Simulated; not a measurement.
# H5Os3: what a guessed cell relaxes into, part 2 of 3

Where does this trial cell of H5Os3 go when cell and atoms are let free?

DFT PBE, scalar-relativistic, plane waves, PAW. Earlier steps stand in the parts before.

**3. Coarse relaxation**

input.yaml

```yaml
crystal:
  lattice:
    - [4.11875268, 0.0, 0.0]
    - [-2.05937634, 3.56694445, 0.0]
    - [0.0, 0.0, 6.61524645]
  atoms:
    - { symbol: H, position: [0.5, 0.0, 0.44918782] }
    - { symbol: H, position: [0.0, 0.5, 0.44918782] }
    - { symbol: H, position: [0.5, 0.5, 0.44918782] }
    - { symbol: H, position: [0.0, 0.0, 0.72348336] }
    - { symbol: H, position: [0.0, 0.0, 0.86985204] }
    - { symbol: Os, position: [0.33333333, 0.66666667, 0.19390887] }
    - { symbol: Os, position: [0.66666667, 0.33333333, 0.19390887] }
    - { symbol: Os, position: [0.0, 0.0, 0.15993977] }
basis:
  ecutwfc: 420
kpoints:
  mp_grid: { grid: [6, 6, 4] }
hamiltonian:
  xc: pbe
scf:
  occupations: { method: gaussian, width: 0.1 }
  lower_state_search: "off"
output:
  forces: true
  stress: true
  eigenvalues: true
relax:
  adjacent_minimum: "off"
  f_tol: 0.04
  max_steps: 70
  cell: { stress_tol: 0.4 }
```

Run with:

```console
$ dft run input.yaml --threads 1 --pin off --max-ram 2560MiB --backend cpu --events-out ev --progress --plain --runs-dir out
```

Log:

```text
Warning: RAYON_NUM_THREADS=1 ignored (pool sized by the plan → 1); use --threads N
Engine: dft, x86_64-unknown-linux-gnu
Pseudopotentials: kind: paw
Pseudopotential: H, paw, valence charge 1, recommended cutoff 420 eV (normal), H.paw
Pseudopotential: Os, paw, valence charge 16, recommended cutoff 420 eV (normal), Os.paw
Functional definition: PBE
  parameter kappa = 0.804
  parameter beta = 0.06672455060314922
  exchange = pbe_x(kappa = kappa, mu = beta*pi^2/3)
  correlation = pbe_c(beta = beta)
Crystal: 8 atoms, lattice volume = 97.187 Å³
Basis set: ecut = 420 eV, 1871 PW (Γ), exchange–correlation on 60×60×90 points (8 copies of the dense FFT grid, shifted against one another)
Bands: 35, of which v1, the nominal top of the filled ones, is band 27 counted from 1 (26 counted from 0)
Symmetry: 12 space group operations
Space group: P6mm (ITA 183), of the structure as read, at distance tolerance 4.6e-5 Å
k-points: 21 of 144 (time reversal used)
Non-local potential: H, projectors of the file, l = 0: 2, l = 1: 1
Non-local potential: Os, projectors of the file, l = 0: 3, l = 1: 2, l = 2: 2, l = 3: 1
PAW form: soft (Blöchl's): semilocal exchange-correlation on the pseudo side does not see the compensation charge
PAW one-centre angular grid: H, 110 points (default); XC on 64 Gauss nodes
PAW one-centre angular grid: Os, 590 points (default); XC on 64 Gauss nodes
Initial density: superposition of atomic densities (neutral atoms: chi_scale 0, normalization atom), corrected by the library's trained network
Initial wavefunctions: pseudopotential atomic-orbital guess
Functional: x = pbe(κ = 0.804, μ = 0.2195149727645171), c = pbe(β = 0.06672455060314922)
SCF iter   1: F=—  HF=-34221.858272 eV  |F-HF|=—  |Δ(HF+E_count)|=         —  Δρ=2.39e-2  dr2=8.40e-1  ethr=1.77e-3  ⟨swp⟩=6.3  Hψ=2994  notcnv=0  defer=3
preconditioner: auto → LDOS  [metal: Δε(μ)=0.032 eV  Ē_g=7.464 eV  σ=0.100 eV  W_gap=0.18  n_scr=22 (ndim 8)  ℏωp=20.3 eV  f_vac=0.211  D(μ)=5.28/eV (n_scr^D=42)  β→1.0]
SCF iter   2: F=—  HF=-34221.776117 eV  |F-HF|=—  |Δ(HF+E_count)|=   8.22e-2  Δρ=1.60e-2  dr2=3.43e-1  ethr=1.58e-3  ⟨swp⟩=2.4  Hψ=1274  notcnv=0  defer=54
SCF iter   3: F=—  HF=-34221.710041 eV  |F-HF|=—  |Δ(HF+E_count)|=   6.61e-2  Δρ=4.08e-3  dr2=3.05e-2  ethr=6.48e-4  ⟨swp⟩=2.0  Hψ=1090  notcnv=0  defer=54
SCF iter   4: F=—  HF=-34221.706743 eV  |F-HF|=—  |Δ(HF+E_count)|=   3.30e-3  Δρ=1.37e-3  dr2=3.26e-3  ethr=5.76e-5  ⟨swp⟩=2.3  Hψ=957  notcnv=0  defer=54
SCF iter   5: F=—  HF=-34221.706327 eV  |F-HF|=—  |Δ(HF+E_count)|=   4.16e-4  Δρ=5.06e-4  dr2=3.12e-4  ethr=6.15e-6  ⟨swp⟩=2.1  Hψ=993  notcnv=0  defer=54
SCF iter   6: F=—  HF=-34221.706287 eV  |F-HF|=—  |Δ(HF+E_count)|=   4.03e-5  Δρ=1.19e-4  dr2=1.98e-5  ethr=5.88e-7  ⟨swp⟩=2.0  Hψ=889  notcnv=0  defer=54
SCF iter   7: F=—  HF=-34221.706319 eV  |F-HF|=—  |Δ(HF+E_count)|=   3.19e-5  Δρ=2.45e-5  dr2=5.92e-7  ethr=3.73e-8  ⟨swp⟩=2.0  Hψ=844  notcnv=0  defer=54
SCF iter   8: F=-34221.706319 eV  HF=-34221.706319 eV  |F-HF|=5.25e-8  |Δ(HF+E_count)|=   9.25e-8  Δρ=8.23e-6  dr2=8.12e-8  ethr=1.89e-10  ⟨swp⟩=11.0  Hψ=3310  notcnv=0
SCF 1 converged in 8 iterations: F = -34221.706319 eV  dr2 = 8.12e-8
relax step   1: F+E_penalty+E_count = -34221.70631863 eV  Δ(F+E_penalty+E_count) = +0.000e0 eV  max|allowed force component| = 4.863e0 eV/Å  Δτ_max = 0.0000 Å  P = +35.696 GPa  Ω = 97.187 Å³  (8 SCF iters, dr2 threshold 1.00e-7 eV, accepted)
Crystal: 8 atoms, lattice volume = 105.549 Å³
Basis set: ecut = 420 eV, 2031 PW (Γ), exchange–correlation on 60×60×90 points (8 copies of the dense FFT grid, shifted against one another)
Initial density: handed on by an earlier stage of this run
Initial wavefunctions: those handed on with the density
iter 1 solved again at ethr=2.88e-3 eV; its pass at ethr=3.10e-3 eV (dr2=1.53e0 eV) is discarded
SCF iter   1: F=—  HF=-34226.178674 eV  |F-HF|=—  |Δ(HF+E_count)|=         —  Δρ=2.77e-2  dr2=1.53e0  ethr=2.88e-3  ⟨swp⟩=1.1  Hψ=4044  notcnv=0
preconditioner: auto → LDOS  [metal: Δε(μ)=0.001 eV  Ē_g=7.113 eV  σ=0.100 eV  W_gap=0.01  n_scr=22 (ndim 8)  ℏωp=19.5 eV  f_vac=0.245  D(μ)=9.71/eV (n_scr^D=110)  β→1.0]
SCF iter   2: F=—  HF=-34226.023172 eV  |F-HF|=—  |Δ(HF+E_count)|=   1.56e-1  Δρ=1.34e-2  dr2=1.71e-1  ethr=2.88e-3  ⟨swp⟩=2.5  Hψ=1125  notcnv=0
SCF iter   3: F=—  HF=-34226.027060 eV  |F-HF|=—  |Δ(HF+E_count)|=   3.89e-3  Δρ=1.01e-2  dr2=2.70e-1  ethr=3.24e-4  ⟨swp⟩=2.0  Hψ=1395  notcnv=0  defer=44
SCF iter   4: F=—  HF=-34225.992705 eV  |F-HF|=—  |Δ(HF+E_count)|=   3.44e-2  Δρ=1.95e-3  dr2=2.98e-3  ethr=3.24e-4  ⟨swp⟩=2.1  Hψ=1005  notcnv=0  defer=45
SCF iter   5: F=—  HF=-34225.993893 eV  |F-HF|=—  |Δ(HF+E_count)|=   1.19e-3  Δρ=1.00e-3  dr2=1.20e-3  ethr=5.61e-6  ⟨swp⟩=2.0  Hψ=988  notcnv=0  defer=45
SCF iter   6: F=—  HF=-34225.993914 eV  |F-HF|=—  |Δ(HF+E_count)|=   2.16e-5  Δρ=6.32e-4  dr2=5.97e-4  ethr=2.26e-6  ⟨swp⟩=2.3  Hψ=984  notcnv=0  defer=45
SCF iter   7: F=—  HF=-34225.993897 eV  |F-HF|=—  |Δ(HF+E_count)|=   1.70e-5  Δρ=4.09e-4  dr2=3.25e-4  ethr=1.13e-6  ⟨swp⟩=1.0  Hψ=712  notcnv=0  defer=45
SCF iter   8: F=—  HF=-34225.993861 eV  |F-HF|=—  |Δ(HF+E_count)|=   3.61e-5  Δρ=2.79e-4  dr2=1.98e-4  ethr=6.12e-7  ⟨swp⟩=1.4  Hψ=759  notcnv=0  defer=45
SCF iter   9: F=—  HF=-34225.993830 eV  |F-HF|=—  |Δ(HF+E_count)|=   3.08e-5  Δρ=1.40e-4  dr2=3.39e-5  ethr=3.74e-7  ⟨swp⟩=2.0  Hψ=769  notcnv=0  defer=45
SCF iter  10: F=—  HF=-34225.993824 eV  |F-HF|=—  |Δ(HF+E_count)|=   6.13e-6  Δρ=5.56e-5  dr2=3.75e-6  ethr=6.39e-8  ⟨swp⟩=2.1  Hψ=951  notcnv=0  defer=45
SCF iter  11: F=-34225.993824 eV  HF=-34225.993824 eV  |F-HF|=3.28e-8  |Δ(HF+E_count)|=   3.99e-7  Δρ=1.59e-5  dr2=2.70e-7  ethr=1.51e-9  ⟨swp⟩=8.2  Hψ=3116  notcnv=0
SCF 2 converged in 11 iterations: F = -34225.993824 eV  dr2 = 2.70e-7
relax step   2: F+E_penalty+E_count = -34225.99382367 eV  Δ(F+E_penalty+E_count) = -4.288e0 eV  max|allowed force component| = 3.282e0 eV/Å  Δτ_max = 0.1518 Å  P = +10.870 GPa  Ω = 105.549 Å³  energy of the carried Pulay correction = -7.002e-3 eV  (11 SCF iters, dr2 threshold 8.00e-7 eV, accepted)
Crystal: 8 atoms, lattice volume = 109.575 Å³
Basis set: ecut = 420 eV, 2177 PW (Γ), exchange–correlation on 60×60×90 points (8 copies of the dense FFT grid, shifted against one another)
SCF iter   1: F=—  HF=-34227.300811 eV  |F-HF|=—  |Δ(HF+E_count)|=         —  Δρ=2.96e-2  dr2=1.77e0  ethr=3.10e-3  ⟨swp⟩=6.2  Hψ=3015  notcnv=0
preconditioner: auto → LDOS  [metal: Δε(μ)=0.019 eV  Ē_g=7.188 eV  σ=0.100 eV  W_gap=0.11  n_scr=22 (ndim 8)  ℏωp=19.1 eV  f_vac=0.266  D(μ)=7.31/eV (n_scr^D=96)  β→1.0]
SCF iter   2: F=—  HF=-34227.155257 eV  |F-HF|=—  |Δ(HF+E_count)|=   1.46e-1  Δρ=1.27e-2  dr2=3.06e-1  ethr=3.10e-3  ⟨swp⟩=2.4  Hψ=1141  notcnv=0  defer=39
SCF iter   3: F=—  HF=-34227.139298 eV  |F-HF|=—  |Δ(HF+E_count)|=   1.60e-2  Δρ=7.31e-3  dr2=1.42e-1  ethr=5.78e-4  ⟨swp⟩=2.2  Hψ=1143  notcnv=0  defer=39
SCF iter   4: F=—  HF=-34227.125975 eV  |F-HF|=—  |Δ(HF+E_count)|=   1.33e-2  Δρ=1.99e-3  dr2=1.17e-2  ethr=2.68e-4  ⟨swp⟩=1.0  Hψ=856  notcnv=0  defer=38
SCF iter   5: F=—  HF=-34227.124414 eV  |F-HF|=—  |Δ(HF+E_count)|=   1.56e-3  Δρ=6.47e-4  dr2=8.73e-4  ethr=2.20e-5  ⟨swp⟩=2.3  Hψ=942  notcnv=0  defer=37
SCF iter   6: F=—  HF=-34227.124404 eV  |F-HF|=—  |Δ(HF+E_count)|=   1.04e-5  Δρ=3.79e-4  dr2=2.84e-4  ethr=1.65e-6  ⟨swp⟩=1.4  Hψ=763  notcnv=0  defer=37
SCF iter   7: F=—  HF=-34227.124339 eV  |F-HF|=—  |Δ(HF+E_count)|=   6.47e-5  Δρ=2.88e-4  dr2=1.92e-4  ethr=5.36e-7  ⟨swp⟩=1.1  Hψ=700  notcnv=0  defer=37
SCF iter   8: F=—  HF=-34227.124303 eV  |F-HF|=—  |Δ(HF+E_count)|=   3.64e-5  Δρ=1.38e-4  dr2=3.38e-5  ethr=3.62e-7  ⟨swp⟩=2.0  Hψ=922  notcnv=0  defer=37
SCF iter   9: F=—  HF=-34227.124298 eV  |F-HF|=—  |Δ(HF+E_count)|=   4.80e-6  Δρ=4.41e-5  dr2=3.92e-6  ethr=6.37e-8  ⟨swp⟩=2.0  Hψ=966  notcnv=0  defer=37
SCF iter  10: F=-34227.124297 eV  HF=-34227.124298 eV  |F-HF|=5.35e-7  |Δ(HF+E_count)|=   2.02e-8  Δρ=1.77e-5  dr2=6.24e-7  ethr=1.51e-9  ⟨swp⟩=10.3  Hψ=2987  notcnv=0
SCF 3 converged in 10 iterations: F = -34227.124297 eV  dr2 = 6.24e-7
relax step   3: F+E_penalty+E_count = -34227.12429726 eV  Δ(F+E_penalty+E_count) = -1.130e0 eV  max|allowed force component| = 8.281e-1 eV/Å  Δτ_max = 0.1947 Å  P = +5.916 GPa  Ω = 109.575 Å³  energy of the carried Pulay correction = -1.017e-2 eV  (10 SCF iters, dr2 threshold 8.00e-7 eV, accepted)
[... from here on, the SCF cycles and remarks between the steps are left out ...]
relax step   4: F+E_penalty+E_count = -34227.35825692 eV  Δ(F+E_penalty+E_count) = -2.340e-1 eV  max|allowed force component| = 8.702e-1 eV/Å  Δτ_max = 0.1007 Å  P = +0.328 GPa  Ω = 116.561 Å³  energy of the carried Pulay correction = -1.539e-2 eV  (8 SCF iters, dr2 threshold 8.00e-7 eV, accepted)
relax step   5: F+E_penalty+E_count = -34227.44319244 eV  Δ(F+E_penalty+E_count) = -8.494e-2 eV  max|allowed force component| = 3.557e-1 eV/Å  Δτ_max = 0.0841 Å  P = +0.501 GPa  Ω = 119.072 Å³  energy of the carried Pulay correction = -1.719e-2 eV  (7 SCF iters, dr2 threshold 8.00e-7 eV, accepted)
relax step   6: F+E_penalty+E_count = -34227.48733082 eV  Δ(F+E_penalty+E_count) = -4.414e-2 eV  max|allowed force component| = 7.017e-1 eV/Å  Δτ_max = 0.1520 Å  P = +0.745 GPa  Ω = 122.439 Å³  energy of the carried Pulay correction = -1.953e-2 eV  (6 SCF iters, dr2 threshold 8.00e-7 eV, accepted)
relax step   7: F+E_penalty+E_count = -34227.50230854 eV  Δ(F+E_penalty+E_count) = -1.498e-2 eV  max|allowed force component| = 1.681e-1 eV/Å  Δτ_max = 0.0670 Å  P = +0.132 GPa  Ω = 122.874 Å³  energy of the carried Pulay correction = -1.983e-2 eV  (6 SCF iters, dr2 threshold 8.00e-7 eV, accepted)
relax step   8: F+E_penalty+E_count = -34227.50675609 eV  Δ(F+E_penalty+E_count) = -4.448e-3 eV  max|allowed force component| = 5.995e-2 eV/Å  Δτ_max = 0.0807 Å  P = +0.309 GPa  Ω = 122.057 Å³  energy of the carried Pulay correction = -1.927e-2 eV  (6 SCF iters, dr2 threshold 8.00e-7 eV, accepted)
relax step   9: F+E_penalty+E_count = -34227.50549776 eV  Δ(F+E_penalty+E_count) = +1.258e-3 eV  max|allowed force component| = 1.028e-1 eV/Å  Δτ_max = 0.0215 Å  P = -0.423 GPa  Ω = 122.531 Å³  energy of the carried Pulay correction = -1.959e-2 eV  (6 SCF iters, dr2 threshold 2.25e-7 eV, rejected (line search))
relax step  10: F+E_penalty+E_count = -34227.50742802 eV  Δ(F+E_penalty+E_count) = -6.719e-4 eV  max|allowed force component| = 1.641e-2 eV/Å  Δτ_max = 0.0104 Å  P = +0.018 GPa  Ω = 122.163 Å³  energy of the carried Pulay correction = -1.934e-2 eV  (7 SCF iters, accepted)
relax step  11: F+E_penalty+E_count = -34227.54870722 eV  Δ(F+E_penalty+E_count) = -4.128e-2 eV  max|allowed force component| = 1.314e-2 eV/Å  Δτ_max = 0.0000 Å  P = +0.441 GPa  Ω = 122.163 Å³  stress off target by 6.18e-1 GPa  SCF on the basis re-selected at this cell (its energy is not comparable with the rows above)  (6 SCF iters)
relax step  12: F+E_penalty+E_count = -34227.55596849 eV  Δ(F+E_penalty+E_count) = -7.261e-3 eV  max|allowed force component| = 1.730e-2 eV/Å  Δτ_max = 0.0264 Å  P = +0.275 GPa  Ω = 125.033 Å³  energy of the carried Pulay correction = -2.087e-3 eV  (6 SCF iters, dr2 threshold 8.00e-7 eV, accepted)
relax step  13: F+E_penalty+E_count = -34227.56132727 eV  Δ(F+E_penalty+E_count) = -5.359e-3 eV  max|allowed force component| = 8.153e-2 eV/Å  Δτ_max = 0.0333 Å  P = +0.167 GPa  Ω = 129.135 Å³  energy of the carried Pulay correction = -5.534e-3 eV  (6 SCF iters, dr2 threshold 5.20e-7 eV, accepted)
relax step  14: F+E_penalty+E_count = -34227.55996877 eV  Δ(F+E_penalty+E_count) = +1.359e-3 eV  max|allowed force component| = 7.631e-2 eV/Å  Δτ_max = 0.0473 Å  P = +0.091 GPa  Ω = 133.795 Å³  energy of the carried Pulay correction = -1.019e-2 eV  (7 SCF iters, dr2 threshold 4.15e-7 eV, accepted)
relax step  15: F+E_penalty+E_count = -34227.56073295 eV  Δ(F+E_penalty+E_count) = -7.642e-4 eV  max|allowed force component| = 8.416e-3 eV/Å  Δτ_max = 0.0096 Å  P = -0.035 GPa  Ω = 133.376 Å³  energy of the carried Pulay correction = -9.734e-3 eV  (5 SCF iters, dr2 threshold 3.64e-7 eV, accepted)
Basis set: ecut = 420 eV, 2625 PW (Γ), exchange–correlation on 60×60×108 points (8 copies of the dense FFT grid, shifted against one another)
iter 1 solved again at ethr=3.36e-7 eV; its pass at ethr=3.10e-3 eV (dr2=1.78e-4 eV) is discarded
SCF iter   1: F=—  HF=-34227.563431 eV  |F-HF|=—  |Δ(HF+E_count)|=         —  Δρ=6.81e-4  dr2=4.31e-5  ethr=3.36e-7  ⟨swp⟩=3.2  Hψ=4841  notcnv=0
preconditioner: auto → LDOS  [metal: Δε(μ)=0.059 eV  Ē_g=6.823 eV  σ=0.100 eV  W_gap=0.32  n_scr=34 (ndim 8)  ℏωp=17.3 eV  f_vac=0.346  D(μ)=5.52/eV (n_scr^D=36)  β→1.0]
SCF iter   2: F=—  HF=-34227.573279 eV  |F-HF|=—  |Δ(HF+E_count)|=   9.85e-3  Δρ=7.60e-5  dr2=1.55e-5  ethr=8.12e-8  ⟨swp⟩=3.0  Hψ=1432  notcnv=0
SCF iter   3: F=—  HF=-34227.573261 eV  |F-HF|=—  |Δ(HF+E_count)|=   1.82e-5  Δρ=2.97e-5  dr2=1.62e-6  ethr=2.92e-8  ⟨swp⟩=2.0  Hψ=941  notcnv=0
SCF iter   4: F=—  HF=-34227.573301 eV  |F-HF|=—  |Δ(HF+E_count)|=   4.04e-5  Δρ=9.53e-6  dr2=1.55e-7  ethr=3.06e-9  ⟨swp⟩=2.0  Hψ=983  notcnv=0
SCF iter   5: F=—  HF=-34227.573301 eV  |F-HF|=—  |Δ(HF+E_count)|=   4.88e-8  Δρ=3.22e-6  dr2=1.78e-8  ethr=2.92e-10  ⟨swp⟩=2.3  Hψ=1086  notcnv=0
SCF iter   6: F=-34227.573301 eV  HF=-34227.573301 eV  |F-HF|=4.37e-11  |Δ(HF+E_count)|=   1.81e-8  Δρ=6.01e-7  dr2=8.92e-10  ethr=9.66e-12  ⟨swp⟩=6.2  Hψ=2563  notcnv=0
SCF 16 converged in 6 iterations: F = -34227.573301 eV  dr2 = 8.92e-10
relax step  16: F+E_penalty+E_count = -34227.57330114 eV  Δ(F+E_penalty+E_count) = -1.257e-2 eV  max|allowed force component| = 1.269e-2 eV/Å  Δτ_max = 0.0000 Å  P = -0.007 GPa  Ω = 133.376 Å³  stress off target by 1.57e-1 GPa  SCF on the basis re-selected at this cell (its energy is not comparable with the rows above)  (6 SCF iters)
basis re-selected at this cell: Δ(F+E_penalty+E_count) = -1.257e-2 eV, ΔP = +0.028 GPa vs the last step (what re-selecting the basis moved, of the pressure what is left beyond the Pulay correction that the steps carried, after the strain that the cell walked since its last selection, with what the two solves' SCF thresholds leave and, on support functions, any second-order correction that the steps lacked; it is no measure of the basis error at this ecutwfc). The dense FFT grid was sized anew with the basis: this SCF ran on 30×30×54 points, the steps before it on 30×30×50, so part of this shift can come from that change (see relax.cell in the input reference). This SCF's stress stands 1.57e-1 GPa from its target on what of the cell is left free (relax.cell.stress_tol is 4.00e-1 GPa) and its largest allowed force component is 1.27e-2 eV/Å (relax.f_tol is 4.00e-2 eV/Å): within both
SCF converged after 6 iterations
Free energy (F): -34227.573301 eV
Harris-Foulkes:  -34227.573301 eV  (|F-HF|=4.37e-11)
Internal energy: -34227.545679 eV  (E = F + TS)
E sigma→0 (E₀):  -34227.559490 eV
Entropy (-TS):   -0.027622 eV (-3.453 meV/atom)
Fermi energy:    5.481100 eV
--- Per-component energies (eV) ---
  E_band       = -1160.933839
  E_kinetic    = 1745.650797
  E_local      = -11766.100197  (includes V_loc(G=0)·N_el)
  E_nonlocal   = 3.785048
  E_hartree    = 5194.458950
  E_xc         = -838.773644
  E_vxc        = -901.492595  (∫ρ·V_xc dr)
  E_paw        = -27038.059482  (= ΣΔE_a)
  E_vpaw       = -631.688881  (= ΣTr[D̂ρ^β])
  E_aug_tail   = -0.006138  (compensation charges beyond the density's cutoff)
  E_ewald      = -1528.501014
  E_smearing   = -0.027622  (= −TS)
  E_closure    = 0.000000  (closes the sum)
  Σ components = -34227.573301   (vs F -34227.573301, Δ=0.00e0)
--- Forces (eV/Å), atoms counted from 1 ---
  atom   1  H      0.00000000     0.00000000    -0.00428951
  atom   2  H     -0.00000000    -0.00000000    -0.00428951
  atom   3  H     -0.00000000    -0.00000000    -0.00428951
  atom   4  H     -0.00000000    -0.00000000    -0.01269530
  atom   5  H      0.00000000     0.00000000     0.01189404
  atom   6  Os    -0.00000000     0.00000000     0.00919114
  atom   7  Os     0.00000000    -0.00000000     0.00919114
  atom   8  Os     0.00000000     0.00000000    -0.00471810
  max |Σ_I F_I| component: 5.60e-6 eV/Å
--- Stress (GPa, compression-positive) ---
       -0.088776       0.000000       0.000000
        0.000000      -0.088776       0.000000
        0.000000       0.000000       0.156552
  P = ⅓ Tr σ = -0.0070 GPa (-0.070 kbar)
--- Band table (eV; the first three rows and the last of 21) ---
  k-point 0: bands = ["-81.1007", "-80.9829", "-80.2872", "-40.9177", "-40.9177", "-40.4562", "-40.3600", "-40.3600", "-40.2696", "-39.6699", "-39.6699", "-39.5339", "-3.8672", "-0.6171", "-0.6171", "-0.0835", "0.4756", "1.3567", "1.3567", "1.8508", "1.8508", "2.8801", "4.2179", "4.2179", "4.5049", "4.5049", "4.6928", "4.9041", "6.1843", "6.1843", "10.4092", "10.4092", "10.4938", "11.3705", "13.6262"]
  k-point 1: bands = ["-81.1007", "-80.9829", "-80.2872", "-40.9177", "-40.9177", "-40.4562", "-40.3600", "-40.3600", "-40.2696", "-39.6699", "-39.6699", "-39.5339", "-3.8644", "-0.6172", "-0.6172", "-0.1227", "0.5039", "1.3567", "1.3567", "1.8509", "1.8509", "2.8968", "4.2180", "4.2180", "4.5046", "4.5046", "4.6932", "4.9197", "6.1850", "6.1850", "10.3312", "10.4106", "10.4106", "11.5482", "13.6313"]
  k-point 2: bands = ["-81.1007", "-80.9829", "-80.2872", "-40.9177", "-40.9177", "-40.4562", "-40.3600", "-40.3600", "-40.2696", "-39.6699", "-39.6699", "-39.5339", "-3.8617", "-0.6173", "-0.6173", "-0.1586", "0.5287", "1.3566", "1.3566", "1.8509", "1.8509", "2.9135", "4.2182", "4.2182", "4.5044", "4.5044", "4.6935", "4.9357", "6.1857", "6.1857", "10.2048", "10.4119", "10.4119", "11.7089", "13.2219"]
  k-point 20: bands = ["-81.0408", "-81.0408", "-80.2897", "-41.0152", "-40.6457", "-40.6457", "-40.3793", "-40.3793", "-40.1215", "-39.7252", "-39.7252", "-39.5162", "-1.8081", "-1.8081", "-1.5233", "-0.0352", "0.3440", "1.0497", "1.0497", "2.5633", "2.5633", "2.8966", "3.2335", "3.2335", "4.9892", "5.2737", "5.2737", "5.6557", "6.8050", "6.8050", "7.4714", "9.2080", "9.2080", "10.3416", "11.2408"]
--- Relaxed structure (14 steps of the walk, 13 accepted, 2 SCFs on fresh bases) ---
  F+E_penalty+E_count = -34227.57330114 eV   max|allowed force component| = 1.269e-2 eV/Å   (the final SCF, on the basis selected at the relaxed cell)
  cell:  # Å, volume = 133.3759 Å³
    - [4.396808674339648, -1.265236163167293e-33, -5.75107346894224e-34]
    - [-2.198404337169824, 3.8077480075579166, 8.833064452172497e-35]
    - [9.236963546925792e-35, 1.8473927093851585e-33, 7.966572165334246]
  atoms:
    - { symbol: H, position: [0.5, 2.980909397253605e-34, 0.43404397466678046] }
    - { symbol: H, position: [5.551115123125783e-17, 0.5000000000000001, 0.43404397466678046] }
    - { symbol: H, position: [0.5, 0.5000000000000001, 0.43404397466678046] }
    - { symbol: H, position: [-3.2232822302585314e-34, 2.3622300883896606e-35, 0.6822997153289379] }
    - { symbol: H, position: [-1.182477124690068e-34, 3.070899114906545e-34, 0.7768288390942828] }
    - { symbol: Os, position: [0.33333333333333337, 0.6666666666666667, 0.2756730050052734] }
    - { symbol: Os, position: [0.6666666666666667, 0.33333333333333337, 0.2756730050052734] }
    - { symbol: Os, position: [-2.437170609773858e-34, -1.698555920699224e-34, 0.1760498815658913] }
```

Wall time 57 s (1 thread of Intel Xeon 6985P-C at 2.30GHz (Granite Rapids), shared host); peak memory 0.45 GiB.

The steps of the relaxation:

| step | E - E(step 1) (eV/cell) | largest force component (eV/Å) | pressure (GPa) | volume (Å³) |
| --- | --- | --- | --- | --- |
| 1 | 0.0000 | 4.8626 | 35.70 | 97.19 |
| 2 | -4.2875 | 3.2819 | 10.87 | 105.55 |
| 3 | -5.4180 | 0.8281 | 5.92 | 109.58 |
| 4 | -5.6519 | 0.8702 | 0.33 | 116.56 |
| 5 | -5.7369 | 0.3557 | 0.50 | 119.07 |
| 6 | -5.7810 | 0.7017 | 0.74 | 122.44 |
| 7 | -5.7960 | 0.1681 | 0.13 | 122.87 |
| 8 | -5.8004 | 0.0600 | 0.31 | 122.06 |
| 9 | -5.7992 | 0.1028 | -0.42 | 122.53 |
| 10 | -5.8011 | 0.0164 | 0.02 | 122.16 |
| 11 | -5.8424 | 0.0131 | 0.44 | 122.16 |
| 12 | -5.8496 | 0.0173 | 0.27 | 125.03 |
| 13 | -5.8550 | 0.0815 | 0.17 | 129.13 |
| 14 | -5.8537 | 0.0763 | 0.09 | 133.80 |
| 15 | -5.8544 | 0.0084 | -0.04 | 133.38 |
| 16 | -5.8670 | 0.0127 | -0.01 | 133.38 |

Step 1 is the start. Steps 11, 16 each repeat the geometry before them on a plane-wave basis chosen anew, so the energy can jump there without any move. Step 9 was tried and not accepted.

|  | before | after | change |
| --- | --- | --- | --- |
| a (Å) | 4.119 | 4.397 | +6.8 % |
| b (Å) | 4.119 | 4.397 | +6.8 % |
| c (Å) | 6.615 | 7.967 | +20.4 % |
| volume (Å³/atom) | 12.15 | 16.67 | +37.2 % |
| shortest distance (Å) | 0.968 | 0.753 | -22.2 % |
| space group (0.01 Å) | P6mm | P6mm | same |

The end holds layers, chains or molecules that no bond joins, and this functional has no dispersion term, so the space between them comes out too large.

Forces and stress were held to the start's 12 operations: a distortion of lower symmetry was not tested.

(Part 2 of 3 ends here.)
